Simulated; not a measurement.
# BeGaC2: what a guessed cell relaxes into, part 2 of 3

The task: take a trial cell of BeGaC2 to zero force and stress.

DFT PBE, scalar-relativistic, plane waves, PAW. The steps go on from the part before.

## Step 4: Rough relaxation on the coarse mesh

input.yaml

```yaml
crystal:
  lattice:
    - [3.04614473, 0.0, 0.0]
    - [-1.52307236, 2.63803872, 0.0]
    - [0.0, 0.0, 10.482476]
  atoms:
    - { symbol: Be, position: [0.66666667, 0.33333333, 0.16717088] }
    - { symbol: Be, position: [0.33333333, 0.66666667, 0.66717088] }
    - { symbol: Ga, position: [0.0, 0.0, 0.41000167] }
    - { symbol: Ga, position: [0.0, 0.0, 0.91000167] }
    - { symbol: C, position: [0.66666667, 0.33333333, 0.0], spin: 1.0 }
    - { symbol: C, position: [0.0, 0.0, 0.21961261], spin: 1.0 }
    - { symbol: C, position: [0.33333333, 0.66666667, 0.5], spin: 1.0 }
    - { symbol: C, position: [0.0, 0.0, 0.71961261], spin: 1.0 }
basis:
  ecutwfc: 420
kpoints:
  mp_grid: { grid: [6, 6, 2] }
hamiltonian:
  xc: pbe
scf:
  occupations: { method: gaussian, width: 0.1 }
  lower_state_search: "off"
output:
  forces: true
  stress: true
  eigenvalues: true
  populations: true
magnetization:
  spin_polarized: true
relax:
  adjacent_minimum: "off"
  f_tol: 0.04
  max_steps: 70
  cell: { stress_tol: 0.4 }
```

The run is started by

```console
> dft run input.yaml --threads 1 --pin off --max-ram 2560MiB --backend cpu --events-out ev --progress --plain --runs-dir out
```

Standard output:

```text
Warning: RAYON_NUM_THREADS=1 ignored (pool sized by the plan → 1); use --threads N
Engine: dft, aarch64-unknown-linux-gnu
Pseudopotentials: kind: paw
Pseudopotential: Be, paw, valence charge 2, recommended cutoff 420 eV (normal), Be.paw
Pseudopotential: Ga, paw, valence charge 13, recommended cutoff 420 eV (normal), Ga.paw
Pseudopotential: C, paw, valence charge 4, recommended cutoff 420 eV (normal), C.paw
Functional definition: PBE
  parameter kappa = 0.804
  parameter beta = 0.06672455060314922
  exchange = pbe_x(kappa = kappa, mu = beta*pi^2/3)
  correlation = pbe_c(beta = beta)
Crystal: 8 atoms, lattice volume = 84.236 Å³
Basis set: ecut = 420 eV, 1655 PW (Γ), exchange–correlation on 48×48×144 points (8 copies of the dense FFT grid, shifted against one another)
Bands: 33, of which v1, the nominal top of the filled ones, is band 23 counted from 1 (22 counted from 0)
Symmetry: 12 space group operations
Space group: P63mc (ITA 186), of the structure as read, at distance tolerance 4.4e-5 Å
Magnetic group: BNS 186.203 (UNI 1433), of the structure as read, at distance tolerance 4.4e-5 Å
k-points: 14 of 72
Non-local potential: Be, projectors of the file, l = 0: 2, l = 1: 2, l = 2: 1
Non-local potential: Ga, projectors of the file, l = 0: 2, l = 1: 2, l = 2: 3, l = 3: 1
Non-local potential: C, projectors of the file, l = 0: 2, l = 1: 2, l = 2: 1
PAW form: soft (Blöchl's): semilocal exchange-correlation on the pseudo side does not see the compensation charge
PAW one-centre angular grid: Be, 110 points (default); XC on 64 Gauss nodes
PAW one-centre angular grid: Ga, 590 points (default); XC on 64 Gauss nodes
PAW one-centre angular grid: C, 110 points (default); XC on 64 Gauss nodes
Initial density: superposition of atomic densities (chi_scale 0.1, normalization cell, long waves kept (reshape's long-wave potential 0.08 eV rms))
Starting moments: Σ|m| = 4 μB on 4 of 8 sites
Initial wavefunctions: pseudopotential atomic-orbital guess
Functional: x = pbe(κ = 0.804, μ = 0.2195149727645171), c = pbe(β = 0.06672455060314922)
SCF iter   1: F=—  HF=-8746.225061 eV  |F-HF|=—  |Δ(HF+E_count)|=         —  Δρ=4.42e-2 (↑3.54e-2 ↓4.42e-2)  dr2=7.07e0  dr2_m=1.22e-1  M=2.676 μB ∫|m|=2.684 μB  β_m=0.30  ethr=3.10e-3  ⟨swp⟩=5.6  Hψ=3891  notcnv=0  defer=18
preconditioner: auto → Kerker (q_TF=auto, 2.467 Å⁻¹)  [metal: Δε(μ)=0.021 eV  Ē_g=14.403 eV  σ=0.100 eV  W_gap=0.12  n_scr=26 (ndim 8)  ℏωp=27.4 eV  f_vac=0.000  D(μ)=5.00/eV (n_scr^D=52)]
spin=Collinear: Kerker preconditioning applied to the charge; magnetization (m = ρ↑ − ρ↓) channel mixes plain (no charge-response kernel on spin).
SCF iter   2: F=—  HF=-8745.318121 eV  |F-HF|=—  |Δ(HF+E_count)|=   9.07e-1  Δρ=3.19e-2 (↑2.39e-2 ↓3.19e-2)  dr2=3.33e0  dr2_m=8.53e-2  M=2.491 μB ∫|m|=2.499 μB  β_m=0.30  ethr=3.10e-3  ⟨swp⟩=2.0  Hψ=1333  notcnv=0  defer=119
SCF iter   3: F=—  HF=-8744.520495 eV  |F-HF|=—  |Δ(HF+E_count)|=   7.98e-1  Δρ=1.42e-2 (↑1.42e-2 ↓1.24e-2)  dr2=2.15e-1  dr2_m=9.14e-2  M=2.202 μB ∫|m|=2.211 μB  β_m=0.30  ethr=3.10e-3  ⟨swp⟩=2.4  Hψ=1350  notcnv=0  defer=119
SCF iter   4: F=—  HF=-8744.546137 eV  |F-HF|=—  |Δ(HF+E_count)|=   2.56e-2  Δρ=1.21e-2 (↑1.21e-2 ↓9.03e-3)  dr2=7.89e-2  dr2_m=6.68e-2  M=2.067 μB ∫|m|=2.075 μB  β_m=0.30  ethr=4.68e-4  ⟨swp⟩=1.7  Hψ=1133  notcnv=0  defer=114
SCF iter   5: F=—  HF=-8744.578760 eV  |F-HF|=—  |Δ(HF+E_count)|=   3.26e-2  Δρ=7.69e-3 (↑7.27e-3 ↓7.69e-3)  dr2=4.14e-3  dr2_m=4.15e-2  M=1.987 μB ∫|m|=1.994 μB  β_m=0.30  ethr=1.72e-4  ⟨swp⟩=2.0  Hψ=1294  notcnv=0  defer=114
SCF iter   6: F=—  HF=-8744.597606 eV  |F-HF|=—  |Δ(HF+E_count)|=   1.88e-2  Δρ=6.27e-3 (↑5.98e-3 ↓6.27e-3)  dr2=1.76e-3  dr2_m=2.84e-2  M=1.919 μB ∫|m|=1.925 μB  β_m=0.30  ethr=9.01e-6  ⟨swp⟩=2.7  Hψ=1404  notcnv=0  defer=114
SCF iter   7: F=—  HF=-8744.611318 eV  |F-HF|=—  |Δ(HF+E_count)|=   1.37e-2  Δρ=5.09e-3 (↑4.94e-3 ↓5.09e-3)  dr2=2.89e-4  dr2_m=1.93e-2  M=1.864 μB ∫|m|=1.869 μB  β_m=0.30  ethr=3.84e-6  ⟨swp⟩=2.0  Hψ=1159  notcnv=0  defer=114
SCF iter   8: F=—  HF=-8744.619981 eV  |F-HF|=—  |Δ(HF+E_count)|=   8.66e-3  Δρ=4.27e-3 (↑4.27e-3 ↓4.06e-3)  dr2=2.08e-4  dr2_m=1.34e-2  M=1.817 μB ∫|m|=1.822 μB  β_m=0.30  ethr=6.29e-7  ⟨swp⟩=2.0  Hψ=1447  notcnv=0  defer=114
Mixer restart at iter 8: flushing history
spin-set hold released at iteration 8 (site moments contracting): the magnetisation degrees of freedom join the quasi-Newton model from the next iteration; the mixer history was flushed
SCF iter   9: F=—  HF=-8744.625807 eV  |F-HF|=—  |Δ(HF+E_count)|=   5.83e-3  Δρ=3.55e-3 (↑3.55e-3 ↓3.36e-3)  dr2=1.41e-4  dr2_m=9.17e-3  M=1.781 μB ∫|m|=1.784 μB  β_m=0.46  ethr=4.52e-7  ⟨swp⟩=2.0  Hψ=1295  notcnv=0  defer=114
SCF iter  10: F=—  HF=-8744.637102 eV  |F-HF|=—  |Δ(HF+E_count)|=   1.13e-2  Δρ=1.24e-3 (↑1.24e-3 ↓1.13e-3)  dr2=1.68e-4  dr2_m=1.06e-3  M=1.655 μB ∫|m|=1.656 μB  β_m=0.68  ethr=3.06e-7  ⟨swp⟩=3.0  Hψ=1754  notcnv=0  defer=114
SCF iter  11: F=—  HF=-8744.638593 eV  |F-HF|=—  |Δ(HF+E_count)|=   1.49e-3  Δρ=3.78e-4 (↑1.99e-4 ↓3.78e-4)  dr2=1.96e-4  dr2_m=5.26e-5  M=1.585 μB ∫|m|=1.586 μB  β_m=0.79  ethr=3.06e-7  ⟨swp⟩=2.7  Hψ=1560  notcnv=0  defer=114
SCF iter  12: F=—  HF=-8744.638647 eV  |F-HF|=—  |Δ(HF+E_count)|=   5.41e-5  Δρ=1.91e-4 (↑1.91e-4 ↓1.36e-4)  dr2=7.47e-6  dr2_m=1.98e-5  M=1.579 μB ∫|m|=1.580 μB  β_m=0.89  ethr=3.06e-7  ⟨swp⟩=2.1  Hψ=1092  notcnv=0  defer=110
SCF iter  13: F=—  HF=-8744.638597 eV  |F-HF|=—  |Δ(HF+E_count)|=   5.00e-5  Δρ=1.02e-4 (↑6.07e-5 ↓1.02e-4)  dr2=7.07e-6  dr2_m=3.89e-6  M=1.574 μB ∫|m|=1.575 μB  β_m=0.82  ethr=1.62e-8  ⟨swp⟩=2.0  Hψ=1541  notcnv=0  defer=110
SCF iter  14: F=—  HF=-8744.638599 eV  |F-HF|=—  |Δ(HF+E_count)|=   2.43e-6  Δρ=4.52e-5 (↑4.52e-5 ↓4.32e-5)  dr2=8.91e-7  dr2_m=1.22e-6  M=1.573 μB ∫|m|=1.574 μB  β_m=0.84  ethr=1.54e-8  ⟨swp⟩=2.0  Hψ=1442  notcnv=0  defer=110
SCF iter  15: F=—  HF=-8744.638601 eV  |F-HF|=—  |Δ(HF+E_count)|=   1.29e-6  Δρ=2.05e-5 (↑1.99e-5 ↓2.05e-5)  dr2=9.34e-8  dr2_m=3.05e-7  M=1.574 μB ∫|m|=1.575 μB  β_m=0.92  ethr=2.17e-10  ⟨swp⟩=10.1  Hψ=4894  notcnv=0
iter 16 did not close the SCF: its close was put off for a magnetic moment that had not settled (scf_convergence_deferred on its scf_iter line)
SCF iter  16: F=-8744.638601 eV  HF=-8744.638601 eV  |F-HF|=6.62e-9  |Δ(HF+E_count)|=   5.98e-7  Δρ=8.56e-6 (↑5.69e-6 ↓8.56e-6)  dr2=3.48e-8  dr2_m=3.81e-8  M=1.574 μB ∫|m|=1.575 μB  β_m=0.96  ethr=2.03e-10  ⟨swp⟩=5.0  Hψ=3350  notcnv=0
iter 17 did not close the SCF: its close was put off for a magnetic moment that had not settled (scf_convergence_deferred on its scf_iter line)
SCF iter  17: F=-8744.638601 eV  HF=-8744.638601 eV  |F-HF|=2.62e-10  |Δ(HF+E_count)|=   7.95e-8  Δρ=1.50e-6 (↑8.48e-7 ↓1.50e-6)  dr2=1.41e-9  dr2_m=9.39e-10  M=1.574 μB ∫|m|=1.575 μB  β_m=0.98  ethr=7.58e-11  ⟨swp⟩=2.0  Hψ=2792  notcnv=0
SCF iter  18: F=-8744.638601 eV  HF=-8744.638601 eV  |F-HF|=5.46e-12  |Δ(HF+E_count)|=   2.07e-9  Δρ=1.77e-7 (↑1.49e-7 ↓1.77e-7)  dr2=7.07e-11  dr2_m=8.92e-12  M=1.574 μB ∫|m|=1.575 μB  ethr=3.06e-12  ⟨swp⟩=1.0  Hψ=2495  notcnv=0
SCF 1 converged in 18 iterations: F = -8744.638601 eV  dr2 = 7.07e-11
relax step   1: F+E_penalty+E_count = -8744.63860123 eV  Δ(F+E_penalty+E_count) = +0.000e0 eV  max|allowed force component| = 2.149e-1 eV/Å  Δτ_max = 0.0000 Å  P = +6.171 GPa  Ω = 84.236 Å³  (18 SCF iters, dr2 threshold 1.00e-7 eV, accepted)
[... from here on, the SCF cycles and remarks between the steps are left out ...]
relax step   2: F+E_penalty+E_count = -8744.71779542 eV  Δ(F+E_penalty+E_count) = -7.919e-2 eV  max|allowed force component| = 1.113e-1 eV/Å  Δτ_max = 0.0112 Å  P = +2.223 GPa  Ω = 86.766 Å³  energy of the carried Pulay correction = -4.357e-3 eV  (10 SCF iters, dr2 threshold 8.00e-7 eV, accepted)
relax step   3: F+E_penalty+E_count = -8744.73998060 eV  Δ(F+E_penalty+E_count) = -2.219e-2 eV  max|allowed force component| = 2.102e-1 eV/Å  Δτ_max = 0.0153 Å  P = -0.243 GPa  Ω = 88.581 Å³  energy of the carried Pulay correction = -7.404e-3 eV  (10 SCF iters, dr2 threshold 8.00e-7 eV, accepted)
relax step   4: F+E_penalty+E_count = -8744.76087910 eV  Δ(F+E_penalty+E_count) = -2.090e-2 eV  max|allowed force component| = 3.042e-1 eV/Å  Δτ_max = 0.0190 Å  P = -1.238 GPa  Ω = 89.350 Å³  energy of the carried Pulay correction = -8.676e-3 eV  (8 SCF iters, dr2 threshold 8.00e-7 eV, accepted)
relax step   5: F+E_penalty+E_count = -8744.90572855 eV  Δ(F+E_penalty+E_count) = -1.448e-1 eV  max|allowed force component| = 6.896e-1 eV/Å  Δτ_max = 0.0637 Å  P = -3.550 GPa  Ω = 90.414 Å³  energy of the carried Pulay correction = -1.042e-2 eV  (13 SCF iters, dr2 threshold 8.00e-7 eV, accepted)
relax step   6: F+E_penalty+E_count = -8745.01255204 eV  Δ(F+E_penalty+E_count) = -1.068e-1 eV  max|allowed force component| = 5.808e-1 eV/Å  Δτ_max = 0.0527 Å  P = -3.858 GPa  Ω = 89.747 Å³  energy of the carried Pulay correction = -9.329e-3 eV  (12 SCF iters, dr2 threshold 8.00e-7 eV, accepted)
relax step   7: F+E_penalty+E_count = -8745.10718428 eV  Δ(F+E_penalty+E_count) = -9.463e-2 eV  max|allowed force component| = 2.780e-1 eV/Å  Δτ_max = 0.0792 Å  P = +1.676 GPa  Ω = 85.090 Å³  energy of the carried Pulay correction = -1.486e-3 eV  (11 SCF iters, dr2 threshold 8.00e-7 eV, accepted)
relax step   8: F+E_penalty+E_count = -8745.12832700 eV  Δ(F+E_penalty+E_count) = -2.114e-2 eV  max|allowed force component| = 1.994e-1 eV/Å  Δτ_max = 0.0433 Å  P = +0.162 GPa  Ω = 86.569 Å³  energy of the carried Pulay correction = -4.023e-3 eV  (11 SCF iters, dr2 threshold 8.00e-7 eV, accepted)
relax step   9: F+E_penalty+E_count = -8745.13483993 eV  Δ(F+E_penalty+E_count) = -6.513e-3 eV  max|allowed force component| = 3.590e-2 eV/Å  Δτ_max = 0.0210 Å  P = -0.274 GPa  Ω = 87.062 Å³  energy of the carried Pulay correction = -4.859e-3 eV  (10 SCF iters, dr2 threshold 8.00e-7 eV, accepted)
relax step  10: F+E_penalty+E_count = -8745.13551757 eV  Δ(F+E_penalty+E_count) = -6.776e-4 eV  max|allowed force component| = 9.351e-3 eV/Å  Δτ_max = 0.0059 Å  P = -0.105 GPa  Ω = 86.997 Å³  energy of the carried Pulay correction = -4.749e-3 eV  (8 SCF iters, dr2 threshold 7.31e-7 eV, accepted)
relax step  11: F+E_penalty+E_count = -8745.16371363 eV  Δ(F+E_penalty+E_count) = -2.820e-2 eV  max|allowed force component| = 1.027e-2 eV/Å  Δτ_max = 0.0000 Å  P = +0.266 GPa  Ω = 86.997 Å³  stress off target by 4.93e-1 GPa  SCF on the basis re-selected at this cell (its energy is not comparable with the rows above)  (6 SCF iters)
relax step  12: F+E_penalty+E_count = -8745.16389041 eV  Δ(F+E_penalty+E_count) = -1.768e-4 eV  max|allowed force component| = 2.483e-2 eV/Å  Δτ_max = 0.0088 Å  P = -0.126 GPa  Ω = 87.244 Å³  energy of the carried Pulay correction = -4.726e-4 eV  (10 SCF iters, dr2 threshold 6.07e-7 eV, accepted)
relax step  13: F+E_penalty+E_count = -8745.16445031 eV  Δ(F+E_penalty+E_count) = -5.599e-4 eV  max|allowed force component| = 2.484e-2 eV/Å  Δτ_max = 0.0000 Å  P = -0.124 GPa  Ω = 87.244 Å³  stress off target by 2.19e-1 GPa  SCF on the basis re-selected at this cell (its energy is not comparable with the rows above)  (4 SCF iters)
basis re-selected at this cell: Δ(F+E_penalty+E_count) = -5.599e-4 eV, ΔP = +0.001 GPa vs the last step (what re-selecting the basis moved, of the pressure what is left beyond the Pulay correction that the steps carried, after the strain that the cell walked since its last selection, with what the two solves' SCF thresholds leave and, on support functions, any second-order correction that the steps lacked; it is no measure of the basis error at this ecutwfc). This SCF's stress stands 2.19e-1 GPa from its target on what of the cell is left free (relax.cell.stress_tol is 4.00e-1 GPa) and its largest allowed force component is 2.48e-2 eV/Å (relax.f_tol is 4.00e-2 eV/Å): within both
SCF converged after 4 iterations
Magnetization: -0.0000 μB (23.0000 up, 23.0000 down)
Absolute magnetization: 0.0000 μB (∫|ρ↑−ρ↓|, with the PAW one-centre terms)
Spin contamination: 0.0000 ħ² per cell (⟨S²⟩ above its minimum at these occupations)
Per-site moments (μB) at R_I (Å): [(-5.3185339908543304e-8, 0.7489497445916009), (-5.318533981745644e-8, 0.7489497445916012), (-1.2713384850085684e-7, 0.8107800599163127), (-1.2713384850198366e-7, 0.8107800599163123), (1.4718975252041986e-7, 0.7489497445916009), (-3.149054036604701e-6, 0.7850589132328476), (1.4718975239220504e-7, 0.7489497445916012), (-3.149054036600838e-6, 0.7850589132328475)]
Free energy (F): -8745.164450 eV
Harris-Foulkes:  -8745.164450 eV  (|F-HF|=1.60e-9)
Internal energy: -8745.142520 eV  (E = F + TS)
E sigma→0 (E₀):  -8745.153485 eV
Entropy (-TS):   -0.021931 eV (-2.741 meV/atom)
Fermi energy:    7.121732 eV
--- Per-component energies (eV) ---
  E_band       = -73.865176
  E_kinetic    = 606.357513
  E_local      = -4653.577259  (includes V_loc(G=0)·N_el)
  E_nonlocal   = 969.563299
  E_hartree    = 2118.610066
  E_xc         = -363.556244
  E_vxc        = -387.373501  (∫ρ·V_xc dr)
  E_paw        = -4489.675439  (= ΣΔE_a)
  E_vpaw       = -846.055772  (= ΣTr[D̂ρ^β])
  E_aug_tail   = -0.000255  (compensation charges beyond the density's cutoff)
  E_ewald      = -2932.864200
  E_smearing   = -0.021931  (= −TS)
  E_closure    = -0.000000  (closes the sum)
  Σ components = -8745.164450   (vs F -8745.164450, Δ=0.00e0)
--- Forces (eV/Å), atoms counted from 1 ---
  atom   1  Be    -0.00000000    -0.00000000    -0.00173849
  atom   2  Be     0.00000000     0.00000000    -0.00173849
  atom   3  Ga    -0.00000000    -0.00000000    -0.00151340
  atom   4  Ga     0.00000000     0.00000000    -0.00151340
  atom   5  C      0.00000000    -0.00000000    -0.02158654
  atom   6  C     -0.00000000     0.00000000     0.02484431
  atom   7  C     -0.00000000     0.00000000    -0.02158654
  atom   8  C      0.00000000    -0.00000000     0.02484431
  max |Σ_I F_I| component: 1.18e-5 eV/Å
--- Stress (GPa, compression-positive) ---
       -0.218902      -0.000000      -0.000000
       -0.000000      -0.218902      -0.000000
       -0.000000      -0.000000       0.065388
  P = ⅓ Tr σ = -0.1241 GPa (-1.241 kbar)
--- Band table (eV; the first three rows and the last of 28) ---
  k-point 0 ↑: bands = ["-7.0134", "-6.9964", "-6.7275", "-6.7275", "-6.7261", "-6.7261", "-6.5159", "-6.5159", "-6.5130", "-6.5130", "-6.0559", "-5.1761", "-3.7883", "-1.3976", "1.5208", "5.6908", "6.2738", "6.8012", "6.8012", "7.2556", "7.2556", "8.0642", "8.0642", "8.6232", "8.6232", "9.2490", "12.7190", "13.8535", "14.3005", "14.6232", "15.7107", "15.7751", "15.7751"]
[... 3 lines left out ...]
--- Relaxed structure (11 steps of the walk, 11 accepted, 2 SCFs on fresh bases) ---
  F+E_penalty+E_count = -8745.16445031 eV   max|allowed force component| = 2.484e-2 eV/Å   (the final SCF, on the basis selected at the relaxed cell)
  cell:  # Å, volume = 87.2439 Å³
    - [3.2769981395573473, -3.1055250057496052e-9, -2.8773826404185716e-33]
    - [-1.63849906708921, 2.8379636385637683, -8.161832532060497e-33]
    - [-9.901727348291582e-33, -3.814851544264277e-32, 9.381062160944794]
  atoms:
    - { symbol: Be, position: [0.6666666666666666, 0.33333333333333337, 0.1796690443376383] }
    - { symbol: Be, position: [0.33333333333333337, 0.6666666666666666, 0.6796690443376385] }
    - { symbol: Ga, position: [-2.6999779609523718e-33, 7.118097519936436e-34, 0.42934612284579077] }
    - { symbol: Ga, position: [6.559068215171903e-33, -2.01375237647934e-33, 0.9293461228457909] }
    - { symbol: C, position: [0.6666666666666666, 0.33333333333333337, -0.013873617816689601] }
    - { symbol: C, position: [8.653532332092712e-33, -2.208435384087767e-33, 0.2016436106332609] }
    - { symbol: C, position: [0.33333333333333337, 0.6666666666666666, 0.4861263821833106] }
    - { symbol: C, position: [-1.41681763309201e-32, 4.751482194876594e-33, 0.701643610633261] }
--- Löwdin populations: 8 sites ---
  site symbol       q [e]    m [muB]
     0     Be      0.4641     0.0000
     1     Be      0.4641     0.0000
     2     Ga     12.5136    -0.0000
     3     Ga     12.5136    -0.0000
     4      C      4.7255     0.0000
     5      C      5.0333    -0.0000
     6      C      4.7255     0.0000
     7      C      5.0333    -0.0000
  spilling = 0.011459 (of n_electrons = 46.000000)
```

It took 2 min on 1 thread of Arm Neoverse V2, shared host; peak memory 0.36 GiB.

The steps of the relaxation:

| step | energy from step 1 (eV/cell) | largest force component (eV/Å) | pressure (GPa) | volume (Å³) |
| --- | --- | --- | --- | --- |
| 1 | 0.0000 | 0.2149 | 6.17 | 84.24 |
| 2 | -0.0792 | 0.1113 | 2.22 | 86.77 |
| 3 | -0.1014 | 0.2102 | -0.24 | 88.58 |
| 4 | -0.1223 | 0.3042 | -1.24 | 89.35 |
| 5 | -0.2671 | 0.6896 | -3.55 | 90.41 |
| 6 | -0.3740 | 0.5808 | -3.86 | 89.75 |
| 7 | -0.4686 | 0.2780 | 1.68 | 85.09 |
| 8 | -0.4897 | 0.1994 | 0.16 | 86.57 |
| 9 | -0.4962 | 0.0359 | -0.27 | 87.06 |
| 10 | -0.4969 | 0.0094 | -0.10 | 87.00 |
| 11 | -0.5251 | 0.0103 | 0.27 | 87.00 |
| 12 | -0.5253 | 0.0248 | -0.13 | 87.24 |
| 13 | -0.5258 | 0.0248 | -0.12 | 87.24 |

Step 1 is the start. Steps 11, 13 each repeat the geometry before them on a plane-wave basis chosen anew, so the energy can jump there without any move.

|  | before | after | change |
| --- | --- | --- | --- |
| a (Å) | 3.046 | 3.277 | +7.6 % |
| b (Å) | 3.046 | 3.277 | +7.6 % |
| c (Å) | 10.482 | 9.381 | -10.5 % |
| volume (Å³/atom) | 10.53 | 10.91 | +3.6 % |
| shortest distance (Å) | 1.752 | 1.816 | +3.6 % |
| space group (0.01 Å) | P6_3mc | P6_3mc | same |

Forces and stress were held to the start's 12 operations: a distortion of lower symmetry was not tested.

Per atom:

```tsv
atom	Löwdin electrons
Be1	0.46
Be2	0.46
Ga3	12.51
Ga4	12.51
C5	4.73
C6	5.03
C7	4.73
C8	5.03
```

The Löwdin counts miss 0.53 of the 46 electrons, which the atomic orbitals do not span, so they are no charges.

(Part 2 of 3 ends here.)
